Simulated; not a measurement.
# Y2Hf: one candidate structure, part 2 of 2

Where does Y2Hf go from the start given, MoSi2 (C11b) type (I4/mmm, No. 139)?

DFT PBE, scalar-relativistic, plane waves, PAW. Earlier steps stand in the parts before.

## 4. Relaxing cell and atoms

The input, input.yaml:

```yaml
crystal:
  lattice:
    - [-1.9822188561, 1.9822188561, 5.4669991043]
    - [1.9822188561, -1.9822188561, 5.4669991043]
    - [1.9822188561, 1.9822188561, -5.4669991043]
  atoms:
    - { symbol: "Y", position: [0.653384892, 0.653384892, 0.0] }
    - { symbol: "Y", position: [0.346615108, 0.346615108, 0.0] }
    - { symbol: Hf, position: [0.0, 0.0, 0.0] }
basis:
  ecutwfc: 420
kpoints:
  mp_grid: { grid: [16, 16, 16] }
hamiltonian:
  xc: pbe
scf:
  occupations: { method: gaussian, width: 0.1 }
output:
  forces: true
  stress: true
  eigenvalues: true
relax:
  adjacent_minimum: "off"
  f_tol: 0.01
  max_steps: 80
  cell: { stress_tol: 0.05 }
```

Run with:

```
dft run input.yaml --threads 1 --pin off --max-ram 2560MiB --backend cpu --events-out ev --progress --plain --runs-dir out
```

The log of the run:

```text
Warning: RAYON_NUM_THREADS=1 ignored (pool sized by the plan → 1); use --threads N
basis.fft_grid_basis auto: the FFT boxes are laid along the combinations [[1, 0, 1], [0, 1, 1], [0, 0, 1]] of the cell's own vectors, 3.964, 3.964 and 6.144 Å long. The dense box has 27×27×45 points. Along the cell's own vectors, as sized, it would have 45×45×45, 2.78 times as many. Of the 16 symmetry operations that the crystal satisfies within crystal.symmetry.tolerance (time reversal apart; of a slab, those that keep its plane) the dense box along the cell's own vectors carries 16, and the one as laid loses 12 of those. basis.fft_grid_basis: typed keeps the cell's own vectors: state it where this run's energies or levels are differenced outside the engine with another run's, or held beside a run that keeps those vectors.
Engine: dft, aarch64-unknown-linux-gnu
Pseudopotentials: kind: paw
Pseudopotential: Y, paw, valence charge 11, recommended cutoff 420 eV (normal), Y.paw
Pseudopotential: Hf, paw, valence charge 26, recommended cutoff 420 eV (normal), Hf.paw
Functional definition: PBE
  parameter kappa = 0.804
  parameter beta = 0.06672455060314922
  exchange = pbe_x(kappa = kappa, mu = beta*pi^2/3)
  correlation = pbe_c(beta = beta)
Crystal: 3 atoms, lattice volume = 85.924 Å³
Basis set: ecut = 420 eV, 1687 PW (Γ), FFT grids on a1+a3, a2+a3, a3, exchange–correlation on 54×54×90 points (8 copies of the dense FFT grid, shifted against one another)
Bands: 29, of which v1, the nominal top of the filled ones, is band 24 counted from 1 (23 counted from 0)
Symmetry: 16 space group operations
Space group: I4/mmm (ITA 139), of the structure as read, at distance tolerance 4.4e-5 Å
k-points: 349 of 4096
Non-local potential: Y, projectors of the file, l = 0: 3, l = 1: 2, l = 2: 2, l = 3: 1
Non-local potential: Hf, projectors of the file, l = 0: 3, l = 1: 2, l = 2: 2, l = 3: 3
PAW form: soft (Blöchl's): semilocal exchange-correlation on the pseudo side does not see the compensation charge
PAW one-centre angular grid: Y, 590 points (default); XC on 64 Gauss nodes
PAW one-centre angular grid: Hf, 590 points (default); XC on 64 Gauss nodes
Initial density: superposition of atomic densities (neutral atoms: chi_scale 0, normalization atom), corrected by the library's trained network
Initial wavefunctions: pseudopotential atomic-orbital guess
Functional: x = pbe(κ = 0.804, μ = 0.2195149727645171), c = pbe(β = 0.06672455060314922)
SCF iter   1: F=—  HF=-23417.883791 eV  |F-HF|=—  |Δ(HF+E_count)|=         —  Δρ=3.72e-3  dr2=1.34e-2  ethr=1.77e-3  ⟨swp⟩=4.0  Hψ=33655  notcnv=0
preconditioner: auto → Kerker (q_TF=auto, 2.476 Å⁻¹)  [metal: Δε(μ)=0.000 eV  Ē_g=13.717 eV  σ=0.100 eV  W_gap=0.00  n_scr=24 (ndim 8)  ℏωp=24.0 eV  f_vac=0.000  D(μ)=6.42/eV (n_scr^D=78)]
SCF iter   2: F=—  HF=-23417.884311 eV  |F-HF|=—  |Δ(HF+E_count)|=   5.19e-4  Δρ=2.17e-3  dr2=3.60e-3  ethr=2.79e-5  ⟨swp⟩=2.0  Hψ=14228  notcnv=0
SCF iter   3: F=—  HF=-23417.884386 eV  |F-HF|=—  |Δ(HF+E_count)|=   7.52e-5  Δρ=6.89e-4  dr2=6.04e-4  ethr=7.50e-6  ⟨swp⟩=2.3  Hψ=14742  notcnv=0  defer=1
SCF iter   4: F=—  HF=-23417.884238 eV  |F-HF|=—  |Δ(HF+E_count)|=   1.48e-4  Δρ=3.08e-4  dr2=1.10e-4  ethr=1.26e-6  ⟨swp⟩=2.0  Hψ=18462  notcnv=0  defer=1
SCF iter   5: F=—  HF=-23417.884193 eV  |F-HF|=—  |Δ(HF+E_count)|=   4.45e-5  Δρ=1.09e-4  dr2=8.53e-6  ethr=2.29e-7  ⟨swp⟩=2.0  Hψ=17176  notcnv=0  defer=1
SCF iter   6: F=—  HF=-23417.884196 eV  |F-HF|=—  |Δ(HF+E_count)|=   2.19e-6  Δρ=1.93e-5  dr2=3.52e-7  ethr=1.78e-8  ⟨swp⟩=2.7  Hψ=18448  notcnv=0  defer=1
SCF iter   7: F=-23417.884196 eV  HF=-23417.884196 eV  |F-HF|=1.98e-9  |Δ(HF+E_count)|=   2.84e-8  Δρ=3.14e-6  dr2=7.58e-9  ethr=2.08e-10  ⟨swp⟩=5.1  Hψ=37438  notcnv=0
SCF 1 converged in 7 iterations: F = -23417.884196 eV  dr2 = 7.58e-9
relax step   1: F+E_penalty+E_count = -23417.88419565 eV  Δ(F+E_penalty+E_count) = +0.000e0 eV  max|allowed force component| = 1.184e-2 eV/Å  Δτ_max = 0.0000 Å  P = +0.012 GPa  Ω = 85.924 Å³  (7 SCF iters, dr2 threshold 1.00e-7 eV, accepted)
Crystal: 3 atoms, lattice volume = 85.936 Å³
Initial density: handed on by an earlier stage of this run
Initial wavefunctions: those handed on with the density
iter 1 solved again at ethr=6.20e-7 eV; its pass at ethr=3.10e-3 eV (dr2=2.98e-4 eV) is discarded
SCF iter   1: F=—  HF=-23417.884296 eV  |F-HF|=—  |Δ(HF+E_count)|=         —  Δρ=2.82e-4  dr2=2.95e-4  ethr=6.20e-7  ⟨swp⟩=3.0  Hψ=49346  notcnv=0
preconditioner: auto → Kerker (q_TF=auto, 2.476 Å⁻¹)  [metal: Δε(μ)=0.001 eV  Ē_g=13.698 eV  σ=0.100 eV  W_gap=0.01  n_scr=24 (ndim 8)  ℏωp=24.0 eV  f_vac=0.000  D(μ)=6.41/eV (n_scr^D=78)]
SCF iter   2: F=—  HF=-23417.884266 eV  |F-HF|=—  |Δ(HF+E_count)|=   2.96e-5  Δρ=1.16e-4  dr2=3.92e-5  ethr=6.15e-7  ⟨swp⟩=1.8  Hψ=10594  notcnv=0
SCF iter   3: F=—  HF=-23417.884261 eV  |F-HF|=—  |Δ(HF+E_count)|=   5.30e-6  Δρ=4.73e-5  dr2=6.32e-6  ethr=8.17e-8  ⟨swp⟩=2.0  Hψ=14109  notcnv=0
SCF iter   4: F=—  HF=-23417.884258 eV  |F-HF|=—  |Δ(HF+E_count)|=   2.75e-6  Δρ=2.21e-5  dr2=7.07e-7  ethr=1.32e-8  ⟨swp⟩=2.0  Hψ=17652  notcnv=0
SCF iter   5: F=—  HF=-23417.884258 eV  |F-HF|=—  |Δ(HF+E_count)|=   1.40e-7  Δρ=8.46e-6  dr2=6.82e-8  ethr=1.47e-9  ⟨swp⟩=2.0  Hψ=11936  notcnv=0
SCF iter   6: F=-23417.884258 eV  HF=-23417.884258 eV  |F-HF|=8.56e-9  |Δ(HF+E_count)|=   2.04e-9  Δρ=2.37e-6  dr2=1.16e-8  ethr=5.32e-11  ⟨swp⟩=4.0  Hψ=36030  notcnv=0
SCF 2 converged in 6 iterations: F = -23417.884258 eV  dr2 = 1.16e-8
relax step   2: F+E_penalty+E_count = -23417.88425790 eV  Δ(F+E_penalty+E_count) = -6.225e-5 eV  max|allowed force component| = 1.067e-2 eV/Å  Δτ_max = 0.0023 Å  P = -0.007 GPa  Ω = 85.936 Å³  energy of the carried Pulay correction = -8.662e-7 eV  (6 SCF iters, dr2 threshold 2.55e-8 eV, accepted)
Crystal: 3 atoms, lattice volume = 85.927 Å³
iter 1 solved again at ethr=1.59e-7 eV; its pass at ethr=3.10e-3 eV (dr2=7.62e-5 eV) is discarded
SCF iter   1: F=—  HF=-23417.884303 eV  |F-HF|=—  |Δ(HF+E_count)|=         —  Δρ=1.21e-4  dr2=7.16e-5  ethr=1.59e-7  ⟨swp⟩=2.2  Hψ=49074  notcnv=0
preconditioner: auto → Kerker (q_TF=auto, 2.476 Å⁻¹)  [metal: Δε(μ)=0.001 eV  Ē_g=13.700 eV  σ=0.100 eV  W_gap=0.01  n_scr=24 (ndim 8)  ℏωp=24.0 eV  f_vac=0.000  D(μ)=6.40/eV (n_scr^D=78)]
SCF iter   2: F=—  HF=-23417.884299 eV  |F-HF|=—  |Δ(HF+E_count)|=   4.25e-6  Δρ=4.71e-5  dr2=9.08e-6  ethr=1.49e-7  ⟨swp⟩=1.9  Hψ=10739  notcnv=0
SCF iter   3: F=—  HF=-23417.884294 eV  |F-HF|=—  |Δ(HF+E_count)|=   4.91e-6  Δρ=2.26e-5  dr2=1.75e-6  ethr=1.89e-8  ⟨swp⟩=2.0  Hψ=13777  notcnv=0
SCF iter   4: F=—  HF=-23417.884295 eV  |F-HF|=—  |Δ(HF+E_count)|=   4.34e-7  Δρ=1.17e-5  dr2=2.42e-7  ethr=3.65e-9  ⟨swp⟩=2.0  Hψ=16957  notcnv=0
SCF iter   5: F=—  HF=-23417.884295 eV  |F-HF|=—  |Δ(HF+E_count)|=   6.04e-8  Δρ=3.74e-6  dr2=1.76e-8  ethr=5.04e-10  ⟨swp⟩=2.0  Hψ=11914  notcnv=0
SCF iter   6: F=-23417.884295 eV  HF=-23417.884295 eV  |F-HF|=5.13e-9  |Δ(HF+E_count)|=   1.51e-9  Δρ=1.43e-6  dr2=6.10e-9  ethr=1.48e-11  ⟨swp⟩=4.0  Hψ=36241  notcnv=0
SCF 3 converged in 6 iterations: F = -23417.884295 eV  dr2 = 6.10e-9
relax step   3: F+E_penalty+E_count = -23417.88429463 eV  Δ(F+E_penalty+E_count) = -3.673e-5 eV  max|allowed force component| = 6.868e-3 eV/Å  Δτ_max = 0.0010 Å  P = +0.010 GPa  Ω = 85.927 Å³  energy of the carried Pulay correction = -2.534e-7 eV  (6 SCF iters, dr2 threshold 7.12e-9 eV, accepted)
Crystal: 3 atoms, lattice volume = 85.996 Å³
iter 1 solved again at ethr=2.40e-6 eV; its pass at ethr=3.10e-3 eV (dr2=1.15e-3 eV) is discarded
SCF iter   1: F=—  HF=-23417.884498 eV  |F-HF|=—  |Δ(HF+E_count)|=         —  Δρ=4.69e-4  dr2=1.08e-3  ethr=2.40e-6  ⟨swp⟩=2.0  Hψ=50284  notcnv=0
preconditioner: auto → Kerker (q_TF=auto, 2.476 Å⁻¹)  [metal: Δε(μ)=0.001 eV  Ē_g=13.705 eV  σ=0.100 eV  W_gap=0.01  n_scr=24 (ndim 8)  ℏωp=24.0 eV  f_vac=0.000  D(μ)=6.42/eV (n_scr^D=78)]
SCF iter   2: F=—  HF=-23417.884392 eV  |F-HF|=—  |Δ(HF+E_count)|=   1.05e-4  Δρ=1.79e-4  dr2=1.28e-4  ethr=2.25e-6  ⟨swp⟩=1.9  Hψ=10896  notcnv=0
SCF iter   3: F=—  HF=-23417.884374 eV  |F-HF|=—  |Δ(HF+E_count)|=   1.78e-5  Δρ=9.15e-5  dr2=2.56e-5  ethr=2.67e-7  ⟨swp⟩=2.0  Hψ=13406  notcnv=0
SCF iter   4: F=—  HF=-23417.884365 eV  |F-HF|=—  |Δ(HF+E_count)|=   9.73e-6  Δρ=4.93e-5  dr2=4.26e-6  ethr=5.34e-8  ⟨swp⟩=2.0  Hψ=17760  notcnv=0
SCF iter   5: F=—  HF=-23417.884363 eV  |F-HF|=—  |Δ(HF+E_count)|=   1.40e-6  Δρ=1.39e-5  dr2=2.71e-7  ethr=8.87e-9  ⟨swp⟩=2.0  Hψ=11917  notcnv=0
SCF iter   6: F=—  HF=-23417.884363 eV  |F-HF|=—  |Δ(HF+E_count)|=   3.62e-8  Δρ=4.96e-6  dr2=6.65e-8  ethr=5.65e-10  ⟨swp⟩=2.0  Hψ=18564  notcnv=0
SCF iter   7: F=—  HF=-23417.884363 eV  |F-HF|=—  |Δ(HF+E_count)|=   7.90e-9  Δρ=7.90e-7  dr2=7.05e-10  ethr=1.39e-10  ⟨swp⟩=2.0  Hψ=11449  notcnv=0
SCF iter   8: F=—  HF=-23417.884363 eV  |F-HF|=—  |Δ(HF+E_count)|=  3.64e-11  Δρ=2.09e-7  dr2=5.00e-11  ethr=1.47e-12  ⟨swp⟩=2.2  Hψ=14145  notcnv=0
SCF iter   9: F=-23417.884363 eV  HF=-23417.884363 eV  |F-HF|=1.46e-11  |Δ(HF+E_count)|=  5.09e-11  Δρ=7.92e-8  dr2=1.58e-11  ethr=1.00e-12  ⟨swp⟩=5.0  Hψ=44441  notcnv=0
the search or the solves at the SCF's close seem to have found levels that the self-consistency loop had missed (the run counts 1). By its estimate they hold under 1e-12 electrons; where the run keeps them, the occupations were computed again with them
SCF 4 converged in 9 iterations: F = -23417.884363 eV  dr2 = 1.58e-11
relax step   4: F+E_penalty+E_count = -23417.88436313 eV  Δ(F+E_penalty+E_count) = -6.849e-5 eV  max|allowed force component| = 3.059e-3 eV/Å  Δτ_max = 0.0036 Å  P = +0.013 GPa  Ω = 85.996 Å³  energy of the carried Pulay correction = -5.065e-6 eV  (9 SCF iters, accepted)
Initial wavefunctions: pseudopotential atomic-orbital guess (no wavefunctions were taken with the density)
iter 1 solved again at ethr=2.69e-8 eV; its pass at ethr=3.10e-3 eV (dr2=1.29e-5 eV) is discarded
SCF iter   1: F=—  HF=-23417.884368 eV  |F-HF|=—  |Δ(HF+E_count)|=         —  Δρ=5.01e-6  dr2=1.14e-9  ethr=2.69e-8  ⟨swp⟩=3.5  Hψ=62167  notcnv=0
eigensolver tolerance schedule: the retry pair's looser diagonalisation over-reported the residual by 11304.08 of it (diagonalisation noise at 0.11 of the residual, at the tolerance the schedule requests for it); recorded, not acted on — ethr = c·dr2/N_el stays at c = 1.0e-1
preconditioner: auto → Kerker (q_TF=auto, 2.476 Å⁻¹)  [metal: Δε(μ)=0.000 eV  Ē_g=13.700 eV  σ=0.100 eV  W_gap=0.00  n_scr=24 (ndim 8)  ℏωp=24.0 eV  f_vac=0.000  D(μ)=6.42/eV (n_scr^D=78)]
SCF iter   2: F=—  HF=-23417.884368 eV  |F-HF|=—  |Δ(HF+E_count)|=   4.11e-7  Δρ=2.57e-6  dr2=5.22e-10  ethr=2.38e-12  ⟨swp⟩=3.0  Hψ=24335  notcnv=0
SCF iter   3: F=—  HF=-23417.884368 eV  |F-HF|=—  |Δ(HF+E_count)|=   1.51e-8  Δρ=1.04e-6  dr2=4.80e-11  ethr=1.09e-12  ⟨swp⟩=2.0  Hψ=12591  notcnv=0
SCF iter   4: F=-23417.884368 eV  HF=-23417.884368 eV  |F-HF|=1.09e-11  |Δ(HF+E_count)|=   2.87e-9  Δρ=8.96e-8  dr2=4.54e-12  ethr=1.00e-12  ⟨swp⟩=5.6  Hψ=46597  notcnv=0
SCF 5 converged in 4 iterations: F = -23417.884368 eV  dr2 = 4.54e-12
relax step   5: F+E_penalty+E_count = -23417.88436761 eV  Δ(F+E_penalty+E_count) = -4.484e-6 eV  max|allowed force component| = 3.066e-3 eV/Å  Δτ_max = 0.0000 Å  P = +0.013 GPa  Ω = 85.996 Å³  stress off target by 2.45e-2 GPa  SCF on the basis re-selected at this cell (its energy is not comparable with the rows above)  (4 SCF iters)
basis re-selected at this cell: Δ(F+E_penalty+E_count) = -4.484e-6 eV, ΔP = +0.000 GPa vs the last step (what re-selecting the basis moved, of the pressure what is left beyond the Pulay correction that the steps carried, after the strain that the cell walked since its last selection, with what the two solves' SCF thresholds leave and, on support functions, any second-order correction that the steps lacked; it is no measure of the basis error at this ecutwfc). This SCF's stress stands 2.45e-2 GPa from its target on what of the cell is left free (relax.cell.stress_tol is 5.00e-2 GPa) and its largest allowed force component is 3.07e-3 eV/Å (relax.f_tol is 1.00e-2 eV/Å): within both
SCF converged after 4 iterations
Free energy (F): -23417.884368 eV
Harris-Foulkes:  -23417.884368 eV  (|F-HF|=1.09e-11)
Internal energy: -23417.852290 eV  (E = F + TS)
E sigma→0 (E₀):  -23417.868329 eV
Entropy (-TS):   -0.032077 eV (-10.692 meV/atom)
Fermi energy:    12.276388 eV
--- Per-component energies (eV) ---
  E_band       = -340.699385
  E_kinetic    = 1034.086136
  E_local      = -7984.124955  (includes V_loc(G=0)·N_el)
  E_nonlocal   = -1144.284974
  E_hartree    = 3550.007580
  E_xc         = -645.872117
  E_vxc        = -663.139287  (∫ρ·V_xc dr)
  E_paw        = -12577.917005  (= ΣΔE_a)
  E_vpaw       = 1316.748520  (= ΣTr[D̂ρ^β])
  E_aug_tail   = 0.000005  (compensation charges beyond the density's cutoff)
  E_ewald      = -5649.746961
  E_smearing   = -0.032077  (= −TS)
  E_closure    = 0.000000  (closes the sum)
  Σ components = -23417.884368   (vs F -23417.884368, Δ=0.00e0)
--- Forces (eV/Å), atoms counted from 1 ---
  atom   1  Y     -0.00000000     0.00000000     0.00306616
  atom   2  Y      0.00000000     0.00000000    -0.00306616
  atom   3  Hf    -0.00000000    -0.00000000    -0.00000000
  max |Σ_I F_I| component: 1.73e-18 eV/Å
--- Stress (GPa, compression-positive) ---
        0.007329       0.000000      -0.000000
        0.000000       0.007329       0.000000
       -0.000000       0.000000       0.024537
  P = ⅓ Tr σ = 0.0131 GPa (0.131 kbar)
--- Band table (eV; the first three rows and the last of 349) ---
  k-point 0: bands = ["-49.8759", "-30.0151", "-29.9355", "-18.5376", "-18.4827", "-18.4827", "-10.2719", "-10.0369", "-10.0369", "-9.8837", "-9.8837", "-9.7789", "0.1320", "0.1327", "0.1397", "0.1397", "0.1412", "0.1659", "0.1659", "6.8529", "11.0286", "11.1043", "11.2400", "12.0232", "13.3023", "13.9562", "13.9562", "14.6202", "14.6202"]
  k-point 1: bands = ["-49.8758", "-30.0136", "-29.9361", "-18.5376", "-18.4842", "-18.4838", "-10.2689", "-10.0428", "-10.0369", "-9.8955", "-9.8864", "-9.7776", "0.1321", "0.1329", "0.1395", "0.1396", "0.1413", "0.1658", "0.1658", "6.9619", "11.0589", "11.1520", "11.2603", "12.0041", "13.2492", "13.8216", "13.9821", "14.1917", "14.6850"]
  k-point 2: bands = ["-49.8756", "-30.0093", "-29.9377", "-18.5375", "-18.4885", "-18.4872", "-10.2615", "-10.0593", "-10.0362", "-9.9270", "-9.8938", "-9.7748", "0.1322", "0.1336", "0.1392", "0.1394", "0.1416", "0.1657", "0.1657", "7.2773", "11.1482", "11.2871", "11.3037", "11.9698", "13.0152", "13.3415", "13.6758", "13.9518", "14.8678"]
  k-point 348: bands = ["-49.8759", "-29.9922", "-29.9589", "-18.5361", "-18.4829", "-18.4829", "-10.0664", "-10.0575", "-10.0575", "-9.9985", "-9.8613", "-9.8613", "0.1320", "0.1328", "0.1396", "0.1396", "0.1418", "0.1659", "0.1659", "8.0850", "9.0009", "10.3969", "10.6931", "13.6176", "13.6176", "13.6580", "13.7446", "13.7446", "14.2410"]
--- Relaxed structure (4 steps of the walk, 4 accepted, 1 SCFs on fresh bases) ---
  F+E_penalty+E_count = -23417.88436761 eV   max|allowed force component| = 3.066e-3 eV/Å   (the final SCF, on the basis selected at the relaxed cell)
  cell:  # Å, volume = 85.9964 Å³
    - [-1.9777435284768397, 1.9777435284768397, 5.4964265429106]
    - [1.9777435284768397, -1.9777435284768397, 5.4964265429106]
    - [1.9777435284768397, 1.9777435284768397, -5.4964265429106]
  atoms:
    - { symbol: Y, position: [0.6531792429688187, 0.6531792429688187, 1.8918851933431935e-34] }
    - { symbol: Y, position: [0.3468207570311813, 0.3468207570311813, 4.932912505854512e-35] }
    - { symbol: Hf, position: [-4.453180780018527e-35, 1.981159403837788e-34, 1.5358413258359352e-34] }
```

Wall time 3.4 min (1 thread of Arm Neoverse V2, shared host); peak memory 0.87 GiB.

Step by step:

```
step  E - E(step 1) (eV/cell)  largest force component (eV/Å)  pressure (GPa)  volume (Å³)
   1                   0.0000                          0.0118            0.01        85.92
   2                  -0.0001                          0.0107           -0.01        85.94
   3                  -0.0001                          0.0069            0.01        85.93
   4                  -0.0002                          0.0031            0.01        86.00
   5                  -0.0002                          0.0031            0.01        86.00
```

Step 1 is the start. Step 5 repeats the geometry before it on a plane-wave basis chosen anew for that cell, so its energy need not be comparable with the rows above.

Lengths and angles in the start's conventional setting:

|  | before | after | change |
| --- | --- | --- | --- |
| a (Å) | 3.964 | 3.955 | -0.2 % |
| b (Å) | 3.964 | 3.955 | -0.2 % |
| c (Å) | 10.934 | 10.993 | +0.5 % |
| volume (Å³/atom) | 28.64 | 28.67 | +0.1 % |
| shortest distance (Å) | 3.267 | 3.265 | -0.1 % |
| space group (0.01 Å) | I4/mmm | I4/mmm | same |

The run keeps the 16 symmetry operations of the start, so it could not have lowered the symmetry.

## 5. Changed: preconditioner ldos

The input, input.yaml:

```yaml
crystal:
  lattice:
    - [-1.9777435285, 1.9777435285, 5.4964265429]
    - [1.9777435285, -1.9777435285, 5.4964265429]
    - [1.9777435285, 1.9777435285, -5.4964265429]
  atoms:
    - { symbol: "Y", position: [0.653179243, 0.653179243, 0.0] }
    - { symbol: "Y", position: [0.346820757, 0.346820757, 0.0] }
    - { symbol: Hf, position: [0.0, 0.0, 0.0] }
basis:
  ecutwfc: 420
kpoints:
  mp_grid: { grid: [16, 16, 16] }
hamiltonian:
  xc: pbe
scf:
  occupations: { method: gaussian, width: 0.1 }
  mixing: { preconditioner: ldos }
output:
  forces: true
  eigenvalues: true
  stress: true
```

Run with:

```
dft run input.yaml --threads 1 --pin off --max-ram 2560MiB --backend cpu --events-out ev --progress --plain --runs-dir out
```

The log of the run, shortened:

```text
Warning: RAYON_NUM_THREADS=1 ignored (pool sized by the plan → 1); use --threads N
[...]
[... 4 set-up lines as earlier in the session ...]
[...]
Crystal: 3 atoms, lattice volume = 85.996 Å³
Basis set: ecut = 420 eV, 1687 PW (Γ), FFT grids on a1+a3, a2+a3, a3, exchange–correlation on 54×54×90 points (8 copies of the dense FFT grid, shifted against one another)
Bands: 29, of which v1, the nominal top of the filled ones, is band 24 counted from 1 (23 counted from 0)
[... 2 set-up lines as earlier in the session ...]
k-points: 349 of 4096
[...]
SCF iter   1: F=—  HF=-23417.884002 eV  |F-HF|=—  |Δ(HF+E_count)|=         —  Δρ=3.79e-3  dr2=1.46e-2  ethr=1.77e-3  ⟨swp⟩=4.0  Hψ=33651  notcnv=0
[...]
SCF iter   8: F=-23417.884368 eV  HF=-23417.884368 eV  |F-HF|=2.33e-8  |Δ(HF+E_count)|=   1.10e-8  Δρ=4.93e-6  dr2=3.84e-8  ethr=2.08e-10  ⟨swp⟩=3.7  Hψ=38745  notcnv=0
[...]
SCF converged after 8 iterations
Free energy (F): -23417.884368 eV
[...]
E sigma→0 (E₀):  -23417.868329 eV
Entropy (-TS):   -0.032078 eV (-10.693 meV/atom)
Fermi energy:    12.276374 eV
[...]
--- Forces (eV/Å), atoms counted from 1 ---
  atom   1  Y     -0.00000000     0.00000000     0.00294175
  atom   2  Y      0.00000000     0.00000000    -0.00294175
  atom   3  Hf     0.00000000    -0.00000000    -0.00000000
[...]
--- Stress (GPa, compression-positive) ---
        0.007235       0.000000      -0.000000
        0.000000       0.007235       0.000000
       -0.000000       0.000000       0.024509
  P = ⅓ Tr σ = 0.0130 GPa (0.130 kbar)
--- Band table (eV; the first three rows and the last of 349) ---
[...]
```

It took 41 s on 1 thread of Arm Neoverse V2, shared host; peak memory 0.81 GiB.

```csv
run,ending,energy change,pressure (GPa),gap (eV),force (eV/Å),cycles,time
step 4,converged,0,0.0,0.00,0.00,-,3.4 min
variant,converged,0.0 meV/atom,0.0,0.00,0.00,8,41 s
```

With the changed mixing the energy agrees within 0.5 meV/atom.

## 6. Results

What follows sums up all 2 parts. Changes of volume or cell count from the first structure of part 1.

Formation energies count from the elements, computed with the same settings in runs not shown here.

| quantity | value |
| --- | --- |
| cell (conventional) | a = 3.955 Å, b = 3.955 Å, c = 10.993 Å, α = 90.00°, β = 90.00°, γ = 90.00° |
| space group | I4/mmm (No. 139) |
| volume | 28.67 Å³/atom |
| gap on the mesh | none (metal) |
| formation energy from the elements | +0.277 eV/atom |

**Reading.** The space group stayed I4/mmm, and from the first guess the volume went from 23.47 to 28.67 Å³/atom. The formation energy of +0.28 eV/atom is positive, so the elements lie lower than this structure; another structure of the compound can lie lower. Spin-orbit coupling is left out for Hf.
